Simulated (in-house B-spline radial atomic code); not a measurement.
# Pu⁸⁺: ionisation energy by several methods

One table from this session's results is given with a row withheld; the runs are named, their logs left out.

Program: in-house B-spline radial atomic code version 1. Level of theory: non-relativistic, several functionals, spin-polarised, exact exchange averaged over the configuration; spherical all-electron atom at the radial basis limit. These are calculated values, not measurements, unless marked.

**Starting point**

| Quantity | Value |
| --- | --- |
| element | plutonium (Z = 94) |
| charge | +8 |
| electrons | 86 |
| configuration | [Xe] 4f14 5d10 5f3 6s2 6p3 |
| nucleus | point |

Outer shells as boxes (Hund's rule):

[Xe] 4f14 5d10 5f3 6s2 6p3
```
[Xe] core
4f [↑↓][↑↓][↑↓][↑↓][↑↓][↑↓][↑↓]
5d [↑↓][↑↓][↑↓][↑↓][↑↓]
5f [↑ ][↑ ][↑ ][  ][  ][  ][  ]
6s [↑↓]
6p [↑ ][↑ ][↑ ]
```

Where spins are not typed, each open shell is filled with up spins first.

The first run:

The run's settings:

```ini
Z = 94
electrons = 86.0
configuration = [Xe] 4f14 5d10 5f3 6s2 6p3
hamiltonian = nr
method = camb3lyp
spin_polarised = True
exact_exchange = averaged over the configuration
```

The run is started by

```bash
> python run_scf.py task.json out
```

One command runs all members of the session, one after another, from task.json.

Among the steps run: CAM-B3LYP, a range-separated hybrid; LC-ωPBE, a range-separated hybrid; B3LYP, a global hybrid; ωB97X, a range-separated hybrid; r2SCAN0, a global hybrid.

One table of the session follows, with a row left open; its other results are not shown here.

```
   method  ΔSCF (eV)
    B3LYP     121.08
  r2SCAN0     121.73
CAM-B3LYP          ?
  LC-ωPBE     121.12
    ωB97X     120.77
```

Estimate the missing values for CAM-B3LYP.

**Answer.** ΔSCF (eV): 121.06. In the column «ΔSCF (eV)» it lies between ωB97X (120.77) and B3LYP (121.08).

Caveats from the session: These runs leave out relativity, which matters at this nuclear charge.

Time and hardware: 5 timed runs behind this took 0.88 to 3.8 s of wall time each (median 3.6 s), on one thread (processor not recorded).
